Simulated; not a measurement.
**Li: from a guess to a relaxed structure**

The task: take a trial cell of Li to zero force and stress.

Program: an electronic-structure code. Level of theory: DFT PBE, scalar-relativistic, plane waves, PAW. These are calculated values, not measurements.

## Step 1: The starting structure

It takes space group Imma (No. 74, orthorhombic). The conventional cell has a = 4.429 Å, b = 5.373 Å, c = 7.334 Å, α = 90.00°, β = 90.00°, γ = 90.00°. Li (site symmetry 2/m) is surrounded by 6 Li at 2.53 to 2.69 Å. Li (site symmetry 2/m) has 6 Li at 2.21 to 2.53 Å as nearest neighbours.

As a file:

```
CELL_PARAMETERS angstrom
-2.21460 2.68674 3.66694
2.21460 -2.68674 3.66694
2.21460 2.68674 -3.66694
ATOMIC_POSITIONS crystal
Li 0.00000 0.00000 0.00000
Li 0.50000 0.00000 0.50000
Li 0.00000 0.00000 0.50000
Li 0.00000 0.50000 0.00000
```

A structure generator made this guess: 4-, 6-connected net of one element (Imma, No. 74). Its size is a rough estimate.

## Step 2: Probe: one point on a coarse mesh

The input, input.yaml:

```yaml
crystal:
  lattice:
    - [-2.21460264, 2.68674104, 3.66694142]
    - [2.21460264, -2.68674104, 3.66694142]
    - [2.21460264, 2.68674104, -3.66694142]
  atoms:
    - { symbol: Li, position: [0.0, 0.0, 0.0] }
    - { symbol: Li, position: [0.5, 0.0, 0.5] }
    - { symbol: Li, position: [0.0, 0.0, 0.5] }
    - { symbol: Li, position: [0.0, 0.5, 0.0] }
basis:
  ecutwfc: 420
kpoints:
  mp_grid: { grid: [6, 6, 6] }
hamiltonian:
  xc: pbe
scf:
  occupations: { method: gaussian, width: 0.1 }
  lower_state_search: "off"
output:
  forces: true
  stress: true
  eigenvalues: true
```

Command:

```bash
$ dft run input.yaml --threads 1 --pin off --max-ram 2560MiB --backend cpu --events-out ev --progress --plain --runs-dir out
```

The log of the run, cut to the lines that bear on the results:

```text
[...]
SCF converged after 6 iterations
Free energy (F): -816.001617 eV
[...]
E sigma→0 (E₀):  -815.996120 eV
Entropy (-TS):   -0.010995 eV (-2.749 meV/atom)
Fermi energy:    0.582222 eV
[...]
--- Forces (eV/Å), atoms counted from 1 ---
  atom   1  Li     0.00000000     0.00000000     0.00000000
  atom   2  Li     0.00000000     0.00000000    -0.00000000
  atom   3  Li     0.00000000     0.00000000     0.00000000
  atom   4  Li     0.00000000     0.00000000     0.00000000
[...]
--- Stress (GPa, compression-positive) ---
        8.586356      -0.000000       0.000000
       -0.000000       5.438326       0.000000
        0.000000       0.000000       6.724592
  P = ⅓ Tr σ = 6.9164 GPa (69.164 kbar)
--- Band table (eV; the first three rows and the last of 46) ---
  k-point 0: bands = ["-46.2479", "-46.0930", "-45.9872", "-45.9704", "-2.5433", "0.7905", "2.0968", "3.0803", "4.3469", "5.4477"]
[...]
```

Wall time 2.6 s (1 thread of Arm Neoverse V1, shared host); peak memory 0.31 GiB.

From the probe: pressure 6.9 GPa, largest force 0.00 eV/Å, gap on this mesh none (metal). A cheap, loose relaxation comes first.

## Step 3: Coarse relaxation

Edit input.yaml of step 2 so:

```diff
@@ -23 +23,6 @@
   eigenvalues: true
+relax:
+  adjacent_minimum: "off"
+  f_tol: 0.04
+  max_steps: 70
+  cell: { stress_tol: 0.4 }
```

Command:

```bash
$ dft run input.yaml --threads 1 --pin off --max-ram 2560MiB --backend cpu --events-out ev --progress --plain --runs-dir out
```

The log of the run:

```text
Warning: RAYON_NUM_THREADS=1 ignored (pool sized by the plan → 1); use --threads N
Engine: dft, aarch64-unknown-linux-gnu
Pseudopotentials: kind: paw
Pseudopotential: Li, paw, valence charge 3, recommended cutoff 420 eV (normal), Li.paw
Functional definition: PBE
  parameter kappa = 0.804
  parameter beta = 0.06672455060314922
  exchange = pbe_x(kappa = kappa, mu = beta*pi^2/3)
  correlation = pbe_c(beta = beta)
Crystal: 4 atoms, lattice volume = 87.274 Å³
Basis set: ecut = 420 eV, 1715 PW (Γ), exchange–correlation on 72×72×72 points (8 copies of the dense FFT grid, shifted against one another)
Bands: 10, of which v1, the nominal top of the filled ones, is band 6 counted from 1 (5 counted from 0)
Symmetry: 8 space group operations
Space group: Imma (ITA 74), of the structure as read, at distance tolerance 4.4e-5 Å
k-points: 46 of 216
Non-local potential: Li, projectors of the file, l = 0: 3, l = 1: 2, l = 2: 1
PAW form: soft (Blöchl's): semilocal exchange-correlation on the pseudo side does not see the compensation charge
PAW one-centre angular grid: Li, 110 points (default); XC on 64 Gauss nodes
Initial density: superposition of atomic densities (neutral atoms: chi_scale 0, normalization atom), corrected by the library's trained network
Initial wavefunctions: pseudopotential atomic-orbital guess
Functional: x = pbe(κ = 0.804, μ = 0.2195149727645171), c = pbe(β = 0.06672455060314922)
SCF iter   1: F=—  HF=-816.002880 eV  |F-HF|=—  |Δ(HF+E_count)|=         —  Δρ=1.64e-3  dr2=5.18e-3  ethr=1.77e-3  ⟨swp⟩=4.1  Hψ=2549  notcnv=0
preconditioner: auto → Kerker (q_TF=auto, 1.960 Å⁻¹)  [metal: Δε(μ)=0.014 eV  Ē_g=3.256 eV  σ=0.100 eV  W_gap=0.08  n_scr=14 (ndim 8)  ℏωp=7.9 eV  f_vac=0.000  D(μ)=2.19/eV (n_scr^D=14)]
SCF iter   2: F=—  HF=-816.002119 eV  |F-HF|=—  |Δ(HF+E_count)|=   7.62e-4  Δρ=1.12e-3  dr2=2.57e-3  ethr=4.32e-5  ⟨swp⟩=1.0  Hψ=830  notcnv=0
SCF iter   3: F=—  HF=-816.001617 eV  |F-HF|=—  |Δ(HF+E_count)|=   5.02e-4  Δρ=1.44e-4  dr2=4.45e-5  ethr=2.14e-5  ⟨swp⟩=2.0  Hψ=549  notcnv=0
SCF iter   4: F=—  HF=-816.001613 eV  |F-HF|=—  |Δ(HF+E_count)|=   3.91e-6  Δρ=5.46e-5  dr2=3.30e-6  ethr=3.71e-7  ⟨swp⟩=2.0  Hψ=551  notcnv=0
SCF iter   5: F=—  HF=-816.001617 eV  |F-HF|=—  |Δ(HF+E_count)|=   3.96e-6  Δρ=1.35e-5  dr2=2.17e-7  ethr=2.75e-8  ⟨swp⟩=2.0  Hψ=553  notcnv=0
SCF iter   6: F=-816.001617 eV  HF=-816.001617 eV  |F-HF|=2.87e-9  |Δ(HF+E_count)|=   2.12e-7  Δρ=2.01e-6  dr2=6.05e-9  ethr=8.33e-10  ⟨swp⟩=4.7  Hψ=1713  notcnv=0
SCF 1 converged in 6 iterations: F = -816.001617 eV  dr2 = 6.05e-9
relax step   1: F+E_penalty+E_count = -816.00161726 eV  Δ(F+E_penalty+E_count) = +0.000e0 eV  max|allowed force component| = 3.303e-30 eV/Å  Δτ_max = 0.0000 Å  P = +6.916 GPa  Ω = 87.274 Å³  (6 SCF iters, dr2 threshold 1.00e-7 eV, accepted)
Crystal: 4 atoms, lattice volume = 99.973 Å³
Basis set: ecut = 420 eV, 1943 PW (Γ), exchange–correlation on 72×72×72 points (8 copies of the dense FFT grid, shifted against one another)
Initial density: handed on by an earlier stage of this run
Initial wavefunctions: those handed on with the density
iter 1 solved again at ethr=7.32e-5 eV; its pass at ethr=3.10e-3 eV (dr2=8.78e-3 eV) is discarded
SCF iter   1: F=—  HF=-816.443698 eV  |F-HF|=—  |Δ(HF+E_count)|=         —  Δρ=1.86e-3  dr2=8.79e-3  ethr=7.32e-5  ⟨swp⟩=1.0  Hψ=3706  notcnv=0
preconditioner: auto → Kerker (q_TF=auto, 1.916 Å⁻¹)  [metal: Δε(μ)=0.016 eV  Ē_g=3.085 eV  σ=0.100 eV  W_gap=0.09  n_scr=14 (ndim 8)  ℏωp=7.4 eV  f_vac=0.000  D(μ)=2.32/eV (n_scr^D=14)]
SCF iter   2: F=—  HF=-816.442059 eV  |F-HF|=—  |Δ(HF+E_count)|=   1.64e-3  Δρ=1.17e-3  dr2=3.81e-3  ethr=7.32e-5  ⟨swp⟩=1.0  Hψ=460  notcnv=0
SCF iter   3: F=—  HF=-816.441410 eV  |F-HF|=—  |Δ(HF+E_count)|=   6.50e-4  Δρ=2.29e-4  dr2=1.48e-4  ethr=3.18e-5  ⟨swp⟩=1.5  Hψ=504  notcnv=0
SCF iter   4: F=—  HF=-816.441415 eV  |F-HF|=—  |Δ(HF+E_count)|=   5.59e-6  Δρ=6.85e-5  dr2=5.96e-6  ethr=1.23e-6  ⟨swp⟩=2.9  Hψ=744  notcnv=0
SCF iter   5: F=—  HF=-816.441409 eV  |F-HF|=—  |Δ(HF+E_count)|=   6.26e-6  Δρ=3.06e-5  dr2=1.28e-6  ethr=4.97e-8  ⟨swp⟩=2.3  Hψ=685  notcnv=0
SCF iter   6: F=-816.441408 eV  HF=-816.441408 eV  |F-HF|=1.60e-8  |Δ(HF+E_count)|=   1.32e-6  Δρ=6.22e-6  dr2=7.65e-8  ethr=3.33e-9  ⟨swp⟩=5.0  Hψ=2262  notcnv=0
SCF 2 converged in 6 iterations: F = -816.441408 eV  dr2 = 7.65e-8
relax step   2: F+E_penalty+E_count = -816.44140763 eV  Δ(F+E_penalty+E_count) = -4.398e-1 eV  max|allowed force component| = 1.627e-30 eV/Å  Δτ_max = 0.0000 Å  P = +4.227 GPa  Ω = 99.973 Å³  energy of the carried Pulay correction = -9.718e-5 eV  (6 SCF iters, dr2 threshold 4.00e-7 eV, accepted)
Crystal: 4 atoms, lattice volume = 110.608 Å³
Basis set: ecut = 420 eV, 2169 PW (Γ), exchange–correlation on 72×72×72 points (8 copies of the dense FFT grid, shifted against one another)
iter 1 solved again at ethr=3.75e-5 eV; its pass at ethr=3.10e-3 eV (dr2=4.50e-3 eV) is discarded
SCF iter   1: F=—  HF=-816.687648 eV  |F-HF|=—  |Δ(HF+E_count)|=         —  Δρ=1.20e-3  dr2=4.50e-3  ethr=3.75e-5  ⟨swp⟩=2.0  Hψ=4029  notcnv=0
preconditioner: auto → Kerker (q_TF=auto, 1.884 Å⁻¹)  [metal: Δε(μ)=0.014 eV  Ē_g=2.960 eV  σ=0.100 eV  W_gap=0.08  n_scr=14 (ndim 8)  ℏωp=7.1 eV  f_vac=0.000  D(μ)=2.80/eV (n_scr^D=14)]
SCF iter   2: F=—  HF=-816.686826 eV  |F-HF|=—  |Δ(HF+E_count)|=   8.23e-4  Δρ=7.62e-4  dr2=2.00e-3  ethr=3.75e-5  ⟨swp⟩=1.0  Hψ=460  notcnv=0
SCF iter   3: F=—  HF=-816.686515 eV  |F-HF|=—  |Δ(HF+E_count)|=   3.11e-4  Δρ=1.59e-4  dr2=7.65e-5  ethr=1.67e-5  ⟨swp⟩=1.8  Hψ=519  notcnv=0
SCF iter   4: F=—  HF=-816.686525 eV  |F-HF|=—  |Δ(HF+E_count)|=   1.01e-5  Δρ=4.14e-5  dr2=6.05e-6  ethr=6.38e-7  ⟨swp⟩=2.0  Hψ=538  notcnv=0
SCF iter   5: F=-816.686527 eV  HF=-816.686527 eV  |F-HF|=1.05e-7  |Δ(HF+E_count)|=   1.91e-6  Δρ=9.72e-6  dr2=1.98e-7  ethr=3.33e-9  ⟨swp⟩=3.8  Hψ=2333  notcnv=0
SCF 3 converged in 5 iterations: F = -816.686527 eV  dr2 = 1.98e-7
relax step   3: F+E_penalty+E_count = -816.68652711 eV  Δ(F+E_penalty+E_count) = -2.451e-1 eV  max|allowed force component| = 1.344e-29 eV/Å  Δτ_max = 0.0000 Å  P = +2.730 GPa  Ω = 110.608 Å³  energy of the carried Pulay correction = -1.692e-4 eV  (5 SCF iters, dr2 threshold 4.00e-7 eV, accepted)
[... from here on, the SCF cycles and remarks between the steps are left out ...]
relax step   4: F+E_penalty+E_count = -816.84347710 eV  Δ(F+E_penalty+E_count) = -1.569e-1 eV  max|allowed force component| = 5.916e-31 eV/Å  Δτ_max = 0.0000 Å  P = +1.678 GPa  Ω = 120.913 Å³  energy of the carried Pulay correction = -2.321e-4 eV  (5 SCF iters, dr2 threshold 4.00e-7 eV, accepted)
relax step   5: F+E_penalty+E_count = -816.93738889 eV  Δ(F+E_penalty+E_count) = -9.391e-2 eV  max|allowed force component| = 2.588e-31 eV/Å  Δτ_max = 0.0000 Å  P = +0.902 GPa  Ω = 130.804 Å³  energy of the carried Pulay correction = -2.872e-4 eV  (5 SCF iters, dr2 threshold 4.00e-7 eV, accepted)
relax step   6: F+E_penalty+E_count = -816.98364662 eV  Δ(F+E_penalty+E_count) = -4.626e-2 eV  max|allowed force component| = 1.276e-29 eV/Å  Δτ_max = 0.0000 Å  P = +0.319 GPa  Ω = 139.860 Å³  energy of the carried Pulay correction = -3.336e-4 eV  (5 SCF iters, dr2 threshold 4.00e-7 eV, accepted)
relax step   7: F+E_penalty+E_count = -816.99607231 eV  Δ(F+E_penalty+E_count) = -1.243e-2 eV  max|allowed force component| = 2.367e-30 eV/Å  Δτ_max = 0.0000 Å  P = -0.020 GPa  Ω = 145.445 Å³  energy of the carried Pulay correction = -3.609e-4 eV  (5 SCF iters, dr2 threshold 4.00e-7 eV, accepted)
relax step   8: F+E_penalty+E_count = -817.02162443 eV  Δ(F+E_penalty+E_count) = -2.555e-2 eV  max|allowed force component| = 7.642e-31 eV/Å  Δτ_max = 0.0000 Å  P = +0.216 GPa  Ω = 145.445 Å³  stress off target by 4.30e-1 GPa  SCF on the basis re-selected at this cell (its energy is not comparable with the rows above)  (7 SCF iters)
relax step   9: F+E_penalty+E_count = -817.02835802 eV  Δ(F+E_penalty+E_count) = -6.734e-3 eV  max|allowed force component| = 2.958e-31 eV/Å  Δτ_max = 0.0000 Å  P = +0.047 GPa  Ω = 149.668 Å³  energy of the carried Pulay correction = -1.758e-5 eV  (5 SCF iters, dr2 threshold 4.00e-7 eV, accepted)
relax step  10: F+E_penalty+E_count = -817.02915346 eV  Δ(F+E_penalty+E_count) = -7.954e-4 eV  max|allowed force component| = 2.476e-29 eV/Å  Δτ_max = 0.0000 Å  P = -0.011 GPa  Ω = 151.259 Å³  energy of the carried Pulay correction = -2.580e-5 eV  (7 SCF iters, accepted)
Basis set: ecut = 420 eV, 2931 PW (Γ), exchange–correlation on 90×90×90 points (8 copies of the dense FFT grid, shifted against one another)
iter 1 solved again at ethr=6.74e-9 eV; its pass at ethr=3.10e-3 eV (dr2=8.09e-7 eV) is discarded
SCF iter   1: F=—  HF=-817.028509 eV  |F-HF|=—  |Δ(HF+E_count)|=         —  Δρ=8.79e-5  dr2=1.02e-6  ethr=6.74e-9  ⟨swp⟩=3.2  Hψ=3938  notcnv=0
preconditioner: auto → Kerker (q_TF=auto, 1.788 Å⁻¹)  [metal: Δε(μ)=0.002 eV  Ē_g=2.610 eV  σ=0.100 eV  W_gap=0.01  n_scr=14 (ndim 8)  ℏωp=6.0 eV  f_vac=0.000  D(μ)=2.16/eV (n_scr^D=14)]
SCF iter   2: F=—  HF=-817.029009 eV  |F-HF|=—  |Δ(HF+E_count)|=   5.00e-4  Δρ=4.40e-5  dr2=6.46e-8  ethr=6.74e-9  ⟨swp⟩=2.0  Hψ=568  notcnv=0
SCF iter   3: F=—  HF=-817.029146 eV  |F-HF|=—  |Δ(HF+E_count)|=   1.37e-4  Δρ=1.73e-5  dr2=4.72e-8  ethr=5.38e-10  ⟨swp⟩=2.0  Hψ=752  notcnv=0
SCF iter   4: F=—  HF=-817.029169 eV  |F-HF|=—  |Δ(HF+E_count)|=   2.36e-5  Δρ=2.96e-6  dr2=1.28e-8  ethr=3.93e-10  ⟨swp⟩=3.0  Hψ=766  notcnv=0
SCF iter   5: F=—  HF=-817.029170 eV  |F-HF|=—  |Δ(HF+E_count)|=   5.70e-7  Δρ=7.17e-7  dr2=3.62e-9  ethr=1.07e-10  ⟨swp⟩=1.0  Hψ=460  notcnv=0
SCF iter   6: F=-817.029170 eV  HF=-817.029170 eV  |F-HF|=4.62e-11  |Δ(HF+E_count)|=   4.25e-9  Δρ=9.56e-8  dr2=3.72e-11  ethr=2.13e-11  ⟨swp⟩=3.8  Hψ=1260  notcnv=0
SCF 11 converged in 6 iterations: F = -817.029170 eV  dr2 = 3.72e-11
relax step  11: F+E_penalty+E_count = -817.02916992 eV  Δ(F+E_penalty+E_count) = -1.645e-5 eV  max|allowed force component| = 2.693e-29 eV/Å  Δτ_max = 0.0000 Å  P = -0.012 GPa  Ω = 151.259 Å³  stress off target by 3.55e-2 GPa  SCF on the basis re-selected at this cell (its energy is not comparable with the rows above)  (6 SCF iters)
basis re-selected at this cell: Δ(F+E_penalty+E_count) = -1.645e-5 eV, ΔP = -0.000 GPa vs the last step (what re-selecting the basis moved, of the pressure what is left beyond the Pulay correction that the steps carried, after the strain that the cell walked since its last selection, with what the two solves' SCF thresholds leave and, on support functions, any second-order correction that the steps lacked; it is no measure of the basis error at this ecutwfc). The dense FFT grid was sized anew with the basis: this SCF ran on 45×45×45 points, the steps before it on 40×40×40, so part of this shift can come from that change (see relax.cell in the input reference). This SCF's stress stands 3.55e-2 GPa from its target on what of the cell is left free (relax.cell.stress_tol is 4.00e-1 GPa) and its largest allowed force component is 2.69e-29 eV/Å (relax.f_tol is 4.00e-2 eV/Å): within both
SCF converged after 6 iterations
Free energy (F): -817.029170 eV
Harris-Foulkes:  -817.029170 eV  (|F-HF|=4.62e-11)
Internal energy: -817.018362 eV  (E = F + TS)
E sigma→0 (E₀):  -817.023766 eV
Entropy (-TS):   -0.010808 eV (-2.702 meV/atom)
Fermi energy:    -0.650841 eV
--- Per-component energies (eV) ---
  E_band       = -389.040168
  E_kinetic    = 82.573573
  E_local      = -661.662550  (includes V_loc(G=0)·N_el)
  E_nonlocal   = -133.021794
  E_hartree    = 211.168706
  E_xc         = -38.058941
  E_vxc        = -48.931126  (∫ρ·V_xc dr)
  E_paw        = -83.956279  (= ΣΔE_a)
  E_vpaw       = -50.335792  (= ΣTr[D̂ρ^β])
  E_aug_tail   = 0.000037  (compensation charges beyond the density's cutoff)
  E_ewald      = -194.061115
  E_smearing   = -0.010808  (= −TS)
  E_closure    = -0.000000  (closes the sum)
  Σ components = -817.029170   (vs F -817.029170, Δ=0.00e0)
--- Forces (eV/Å), atoms counted from 1 ---
  atom   1  Li    -0.00000000     0.00000000     0.00000000
  atom   2  Li    -0.00000000     0.00000000     0.00000000
  atom   3  Li     0.00000000     0.00000000    -0.00000000
  atom   4  Li     0.00000000     0.00000000     0.00000000
  max |Σ_I F_I| component: 4.27e-29 eV/Å
--- Stress (GPa, compression-positive) ---
        0.013511      -0.000000      -0.000000
       -0.000000      -0.012554       0.000000
       -0.000000       0.000000      -0.035494
  P = ⅓ Tr σ = -0.0115 GPa (-0.115 kbar)
--- Band table (eV; the first three rows and the last of 46) ---
  k-point 0: bands = ["-47.7820", "-47.7688", "-47.7665", "-47.7640", "-3.1872", "-0.3139", "1.2470", "1.2483", "1.2710", "3.0571"]
  k-point 1: bands = ["-47.7810", "-47.7694", "-47.7664", "-47.7645", "-3.0022", "-0.4483", "0.8960", "0.9554", "0.9635", "2.1118"]
  k-point 2: bands = ["-47.7783", "-47.7714", "-47.7663", "-47.7653", "-2.4598", "-0.8515", "0.4170", "0.5591", "0.5622", "0.7866"]
  k-point 45: bands = ["-47.7765", "-47.7719", "-47.7689", "-47.7640", "-1.6621", "-1.6588", "0.2785", "0.2865", "0.4296", "0.4546"]
--- Relaxed structure (9 steps of the walk, 9 accepted, 2 SCFs on fresh bases) ---
  F+E_penalty+E_count = -817.02916992 eV   max|allowed force component| = 2.693e-29 eV/Å   (the final SCF, on the basis selected at the relaxed cell)
  cell:  # Å, volume = 151.2588 Å³
    - [-2.9760329870662874, 2.985629357246732, 4.255856278721124]
    - [2.9760329870662874, -2.985629357246732, 4.255856278721124]
    - [2.9760329870662874, 2.985629357246732, -4.255856278721124]
  atoms:
    - { symbol: Li, position: [-1.764955194188819e-35, 8.572770362507985e-35, -1.1900378515884468e-34] }
    - { symbol: Li, position: [0.5000000000000001, 4.763358756748521e-18, 0.5000000000000001] }
    - { symbol: Li, position: [5.551115123125783e-17, -2.7755575615628914e-17, 0.5] }
    - { symbol: Li, position: [-5.551115123125783e-17, 0.5, -8.326672684688674e-17] }
```

It took 36 s on 1 thread of Arm Neoverse V1, shared host; peak memory 0.38 GiB.

Relaxation path:

```csv
step,E - E(step 1) (eV/cell),largest force component (eV/Å),pressure (GPa),volume (Å³)
1,0.0000,0.0000,6.92,87.27
2,-0.4398,0.0000,4.23,99.97
3,-0.6849,0.0000,2.73,110.61
4,-0.8419,0.0000,1.68,120.91
5,-0.9358,0.0000,0.90,130.80
6,-0.9820,0.0000,0.32,139.86
7,-0.9945,0.0000,-0.02,145.44
8,-1.0200,0.0000,0.22,145.44
9,-1.0267,0.0000,0.05,149.67
10,-1.0275,0.0000,-0.01,151.26
11,-1.0276,0.0000,-0.01,151.26
```

Step 1 is the start. Steps 8, 11 each repeat the geometry before them on a plane-wave basis chosen anew, so the energy can jump there without any move.

Lengths and angles in the start's conventional setting:

|  | before | after | change |
| --- | --- | --- | --- |
| a (Å) | 4.429 | 5.952 | +34.4 % |
| b (Å) | 5.373 | 5.971 | +11.1 % |
| c (Å) | 7.334 | 8.512 | +16.1 % |
| volume (Å³/atom) | 21.82 | 37.81 | +73.3 % |
| shortest distance (Å) | 2.215 | 2.976 | +34.4 % |
| space group (0.01 Å) | Imma | Imma | same |

Forces and stress were held to the start's 8 operations: a distortion of lower symmetry was not tested.

(Continued in part 2 of 2.)
